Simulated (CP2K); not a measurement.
# InCNF2 (SMILES N#[C][In]([F])[F]) at 4 levels

We compute a comparison of 4 runs (PBE0/TZV2P-MOLOPT-PBE0-GTH, PM3, PM6, GFN1-xTB) of InCNF2. 

Program for the calculation: CP2K 2026.2.

3 further runs of the same task are left out: 2 that didn't finish, 1 set aside as unsound or not needed. Runs told in other sessions of the task aren't counted.

**1. The structure to begin with**

InCNF2 has 5 atoms, charge 0, and is taken as a singlet. As SMILES, `N#[C][In]([F])[F]`. One bond was lengthened or shortened from a relaxed shape.

Bond lengths: N1–C2 1.497 Å, C2–In3 2.072 Å, In3–F4 1.919 Å, In3–F5 1.919 Å. Angles: N1–C2–In3 180.0°, C2–In3–F4 123.5°, C2–In3–F5 123.5°, F4–In3–F5 112.9°.

**2. A single-point energy at PBE0/TZV2P-MOLOPT-PBE0-GTH (core potential) (run 1)**

Input file molecule.inp:

```
&GLOBAL
 PROJECT_NAME molecule
 RUN_TYPE ENERGY
 PRINT_LEVEL MEDIUM
&END GLOBAL
&FORCE_EVAL
 METHOD Quickstep
 &DFT
  BASIS_SET_FILE_NAME BASIS_MOLOPT_UZH
  BASIS_SET_FILE_NAME BASIS_ADMM_UZH
  POTENTIAL_FILE_NAME POTENTIAL_UZH
  CHARGE 0
  MULTIPLICITY 1
  &QS
   METHOD GPW
   EPS_DEFAULT 1.0E-10
  &END QS
  # plane-wave cutoff in Ry
  &MGRID
   CUTOFF 400
   REL_CUTOFF 50
   NGRIDS 4
  &END MGRID
  # isolated system
  &POISSON
   PERIODIC NONE
   POISSON_SOLVER WAVELET
  &END POISSON
  &SCF
   SCF_GUESS ATOMIC
   EPS_SCF 1.0E-06
   MAX_SCF 40
   &OT ON
    MINIMIZER DIIS
    PRECONDITIONER FULL_ALL
   &END OT
   &OUTER_SCF
    EPS_SCF 1.0E-06
    MAX_SCF 10
   &END OUTER_SCF
  &END SCF
  &XC
   &XC_FUNCTIONAL
    &PBE
     SCALE_X 0.75
     SCALE_C 1.0
    &END PBE
   &END XC_FUNCTIONAL
   &HF
    FRACTION 0.25
    &SCREENING
     EPS_SCHWARZ 1.0E-09
     SCREEN_ON_INITIAL_P F
    &END SCREENING
    &INTERACTION_POTENTIAL
     POTENTIAL_TYPE COULOMB
    &END INTERACTION_POTENTIAL
    &MEMORY
     MAX_MEMORY 1050
    &END MEMORY
   &END HF
  &END XC
  &AUXILIARY_DENSITY_MATRIX_METHOD
   ADMM_TYPE ADMMS
   EXCH_CORRECTION_FUNC PBEX
  &END AUXILIARY_DENSITY_MATRIX_METHOD
  &PRINT
   &MOMENTS
    PERIODIC F
    REFERENCE COM
    MAX_MOMENT 1
   &END MOMENTS
   &MO_CUBES
    NLUMO 3
    NHOMO -1
    WRITE_CUBE F
   &END MO_CUBES
   &HIRSHFELD OFF
   &END HIRSHFELD
  &END PRINT
 &END DFT
 &SUBSYS
  # vacuum box
  &CELL
   ABC [angstrom] 14 14 14
   PERIODIC NONE
  &END CELL
  &COORD
   N      8.671007     5.002925     8.589190
   C      7.925993     5.915376     7.664910
   In     6.895093     7.177976     6.386010
   F      5.328993     6.650876     5.410810
   F      7.406193     8.997076     6.052610
  &END COORD
  &KIND N
   BASIS_SET ORB TZV2P-MOLOPT-PBE0-GTH-q5
   BASIS_SET AUX_FIT admm-tzp-q5
   POTENTIAL GTH-PBE0-q5
  &END KIND
  &KIND C
   BASIS_SET ORB TZV2P-MOLOPT-PBE0-GTH-q4
   BASIS_SET AUX_FIT admm-tzp-q4
   POTENTIAL GTH-PBE0-q4
  &END KIND
  &KIND In
   BASIS_SET ORB TZV2P-MOLOPT-PBE0-GTH-q13
   BASIS_SET AUX_FIT admm-tzp-q13
   POTENTIAL GTH-PBE0-q13
  &END KIND
  &KIND F
   BASIS_SET ORB TZV2P-MOLOPT-PBE0-GTH-q7
   BASIS_SET AUX_FIT admm-tzp-q7
   POTENTIAL GTH-PBE0-q7
  &END KIND
 &END SUBSYS
&END FORCE_EVAL
```

On the command line:

```
$ OMP_NUM_THREADS=1 cp2k.psmp molecule.inp > molecule.out
```

What it wrote:

```text
CP2K| version string:                                       CP2K version 2026.2
[...]
 GLOBAL| Method name                                                        CP2K
[...]
 GLOBAL| Run type                                                         ENERGY
[...]
 DFT| Spin restricted Kohn-Sham (RKS) calculation                            RKS
 DFT| Multiplicity                                                             1
[...]
 DFT| Charge                                                                   0
[...]
 FUNCTIONAL| PBE:
 QS| Method:                                                                 GPW
[...]
 QS| Density cutoff [a.u.]:                                                200.0
[...]
 QS| Relative density cutoff [a.u.]:                                        25.0
[...]
                             - Atoms:                                          5
[...]
                             - Spherical basis functions:                    157
[...]
 Number of electrons:                                                         36
[...]
     1 OT DIIS     0.15E+00   13.3     0.15849461      -118.1133609112 -1.18E+02
[...]
    12 OT DIIS     0.15E+00    9.4     0.00000099      -120.6697369451 -2.36E-09
  *** SCF run converged in    12 steps ***
[...]
  Overlap energy of the core charge distribution:               0.00000002048571
  Self energy of the core charge distribution:               -258.89994514350911
  Core Hamiltonian energy:                                     74.32918968462597
  Hartree energy:                                              84.19383790041481
  Exchange-correlation energy:                                -15.86047744542091
  Hartree-Fock Exchange energy:                                -4.43234196165754
  Total energy:                                              -120.66973694506108
[...]
                     Mulliken Population Analysis
 #  Atom  Element  Kind  Atomic population                           Net charge
       1     N        1          5.216814                             -0.216814
       2     C        2          4.088451                             -0.088451
       3     In       3         11.683564                              1.316436
       4     F        4          7.505542                             -0.505542
       5     F        4          7.505629                             -0.505629
 # Total charge                             36.000000                 -0.000000
[...]
  Dipole moment [Debye]
    X= -0.1609649E+00 Y=  0.1973920E+00 Z= -0.2005391E+00  Total=      0.3241747
[...]
 WARNING : did not converge in ot_eigensolver
 number of iterations          299  exceeded maximum
 current gradient / target gradient   1.3286999029171458E-004  /    1.0000000000000001E-005
[...]
 HOMO - LUMO gap [eV] :    5.603149
 ENERGY| Total FORCE_EVAL ( QS ) energy [hartree]           -120.669736945061075
[...]
```

Wall time 8.2 min (1 thread of Arm Neoverse V1, shared host); peak memory 2.3 GiB.

**3. A single-point energy at PM3 (run 2)**

Input file molecule.xyz:

```xyz
5

N      1.469914    -1.802751     1.802881
C      0.724900    -0.890300     0.878600
In    -0.306000     0.372300    -0.400300
F     -1.872100    -0.154800    -1.375500
F      0.205100     2.191400    -0.733700
```

Input file calc.inp:

```
&GLOBAL
  PROJECT calc
  RUN_TYPE ENERGY
  PRINT_LEVEL MEDIUM
&END GLOBAL
&FORCE_EVAL
  METHOD Quickstep
  &DFT
    # Quickstep
    &QS
      METHOD PM3
      EPS_DEFAULT 1.0E-10
      &SE
        &COULOMB
          CUTOFF [angstrom] 50
          RC_RANGE [angstrom] 0
        &END COULOMB
        &EXCHANGE
          CUTOFF [angstrom] 50
          RC_RANGE [angstrom] 0
        &END EXCHANGE
      &END SE
    &END QS
    # isolated system
    &POISSON
      PERIODIC NONE
      POISSON_SOLVER ANALYTIC
    &END POISSON
    &SCF
      SCF_GUESS ATOMIC
      EPS_SCF 1.0E-07
      MAX_SCF 80
      ADDED_MOS 2
      &DIAGONALIZATION
        ALGORITHM STANDARD
      &END DIAGONALIZATION
      &MIXING
        METHOD DIRECT_P_MIXING
        ALPHA 0.4
      &END MIXING
    &END SCF
    # extra output
    &PRINT
      &MOMENTS
        PERIODIC F
        REFERENCE COM
        MAX_MOMENT 1
      &END MOMENTS
      &MO ON
        ENERGIES T
        OCCUPATION_NUMBERS T
        NDIGITS 6
        &EACH
          QS_SCF 0
        &END EACH
        ADD_LAST NUMERIC
      &END MO
      &HIRSHFELD OFF
      &END HIRSHFELD
    &END PRINT
  &END DFT
  # atoms, cell and kinds
  &SUBSYS
    &CELL
      ABC 13.3 14 13.2
      PERIODIC NONE
    &END CELL
    &TOPOLOGY
      COORD_FILE_NAME molecule.xyz
      COORD_FILE_FORMAT XYZ
      &CENTER_COORDINATES
      &END CENTER_COORDINATES
    &END TOPOLOGY
  &END SUBSYS
&END FORCE_EVAL
```

On the command line:

```
$ OMP_NUM_THREADS=1 cp2k.psmp calc.inp > calc.out
```

What it wrote:

```text
CP2K| version string:                                       CP2K version 2026.2
[...]
 GLOBAL| Method name                                                        CP2K
[...]
 GLOBAL| Run type                                                         ENERGY
[...]
                             - Atoms:                                          5
[...]
                             - Spherical basis functions:                     20
[...]
 Number of electrons:                                                         26
[...]
     1 P_Mix/Diag. 0.40E+00    0.0     0.67565614       -41.1029194472 -4.11E+01
[...]
    39 DIIS/Diag.  0.80E-07    0.0     0.00000009       -44.4628131969 -3.55E-14
  *** SCF run converged in    39 steps ***
  Core-core repulsion energy [eV]:                           1130.54029612238901
  Core Hamiltonian energy [eV]:                             -2052.52397974568066
  Two-electron integral energy [eV]:                         -575.82198724241812
  Electronic energy [eV]:                                   -2340.43497336689006
  Total energy [eV]:                                        -1209.89467724450083
  Atomic reference energy [eV]:                              1212.31712565212683
  Heat of formation [kcal/mol]:                                55.86299180038115
[...]
 SE_DIPOLE| Moment [Debye]          0.18689460      -0.22911091       0.23224365
 SE_DIPOLE| Derivative [a.u.]       0.00000000       0.00000000       0.00000000
 ENERGY| Total FORCE_EVAL ( QS ) energy [hartree]            -44.462813196947700
[...]
```

Wall time 0.32 s (1 thread of Arm Neoverse V1, shared host).

Run 3 isn't shown in full; the table further down has it.

**4. A single-point energy at GFN1-xTB (run 4)**

Input file mol.inp:

```
&GLOBAL
  PROJECT_NAME mol
  RUN_TYPE ENERGY
  PRINT_LEVEL MEDIUM
&END

&FORCE_EVAL
  METHOD Quickstep
  &DFT
    # Quickstep
    &QS
      METHOD XTB
      EPS_DEFAULT 1.0E-10
      &XTB
        GFN_TYPE TBLITE
        &TBLITE
          METHOD GFN1
        &END
        CHECK_ATOMIC_CHARGES F
      &END
    &END
    # cluster boundary conditions
    &POISSON
      PERIODIC NONE
      POISSON_SOLVER ANALYTIC
    &END
    &SCF
      SCF_GUESS ATOMIC
      EPS_SCF 1.0E-06
      MAX_SCF 150
      ADDED_MOS 4
      &DIAGONALIZATION
        ALGORITHM STANDARD
      &END
      &MIXING
        METHOD DIRECT_P_MIXING
        ALPHA 0.4
      &END
      &SMEAR ON
        METHOD FERMI_DIRAC
        ELECTRONIC_TEMPERATURE [K] 300
      &END
    &END
    &PRINT
      &MOMENTS
        PERIODIC F
        REFERENCE COM
        MAX_MOMENT 1
      &END
      &MO ON
        ENERGIES T
        OCCUPATION_NUMBERS T
        NDIGITS 6
        &EACH
          QS_SCF 0
        &END
        ADD_LAST NUMERIC
      &END
      &HIRSHFELD OFF
      &END
    &END
  &END
  &SUBSYS
    # vacuum box
    &CELL
      ABC 19.3 20 19.2
      PERIODIC NONE
    &END
    &COORD
      N     11.321007     8.002925    11.189190
      C     10.575993     8.915376    10.264910
      In     9.545093    10.177976     8.986010
      F      7.978993     9.650876     8.010810
      F     10.056193    11.997076     8.652610
    &END
  &END
&END
```

On the command line:

```
$ OMP_NUM_THREADS=1 cp2k.psmp -i mol.inp > mol.out 2>&1
```

What it wrote:

```text
CP2K| version string:                                       CP2K version 2026.2
[...]
 GLOBAL| Method name                                                        CP2K
[...]
 GLOBAL| Run type                                                         ENERGY
[...]
                             - Atoms:                                          5
[...]
                             - Spherical basis functions:                     25
[...]
 Number of electrons:                                                         26
[...]
  *** SCF run converged in    13 steps ***
[...]
  Fermi energy:                                                -0.39289206789503
[...]
 TB_DIPOLE| Moment [Debye]          0.67732494      -0.82935093       0.83989802
 TB_DIPOLE| Derivative [a.u.]       0.00000000       0.00000000       0.00000000
[...]
 ENERGY| Total FORCE_EVAL ( QS ) energy [hartree]            -16.950903098034839
[...]
```

Wall time 0.28 s (1 thread of Arm Neoverse V1, shared host).

**5. The series**

| run | level | core potential | scheme | energy (Eh) | dipole moment (D) | HOMO energy (eV) | LUMO energy (eV) | wall time |
| --- | --- | --- | --- | --- | --- | --- | --- | --- |
| 1 | PBE0/TZV2P-MOLOPT-PBE0-GTH (core potential) | GTH-PBE0 | GPW | -120.669737 | 0.32 | -9.24 | -3.64 | 8.2 min |
| 2 | PM3 | – | – | -44.462813 | 0.38 | -11.06 | -3.81 | 0.32 s |
| 3 | PM6 | – | – | -47.546952 | 1.09 | – | – | 0.74 s |
| 4 | GFN1-xTB | – | – | -16.950903 | 1.36 | -12.99 | -9.79 | 0.28 s |

**6. Results**

| quantity | value |
| --- | --- |
| run 4: total energy | -16.95090 Eh |
| run 4: dipole moment (from atomic charges alone) | 1.36 D |
| run 4: HOMO energy | -12.99 eV |
| run 4: LUMO energy | -9.79 eV |
| run 4: HOMO–LUMO gap | 3.19 eV |
| run 4: dispersion energy | -2.95 kJ/mol |

What this shows: The dipole moment (its size) runs from 0.32 D (PBE0/TZV2P-MOLOPT-PBE0-GTH) to 1.36 D (GFN1-xTB). The two ends differ in method and basis and Hamiltonian and core potential. The two dipoles point in opposite directions. Some of these are taken from atomic charges alone. Over runs 1, 2, 4 the HOMO–LUMO gap runs from 3.19 eV (GFN1-xTB) to 7.26 eV (PM3). Force-field and semi-empirical energies have zeros of their own, so their totals don't compare. All runs together took 8.2 min, the longest 8.2 min.
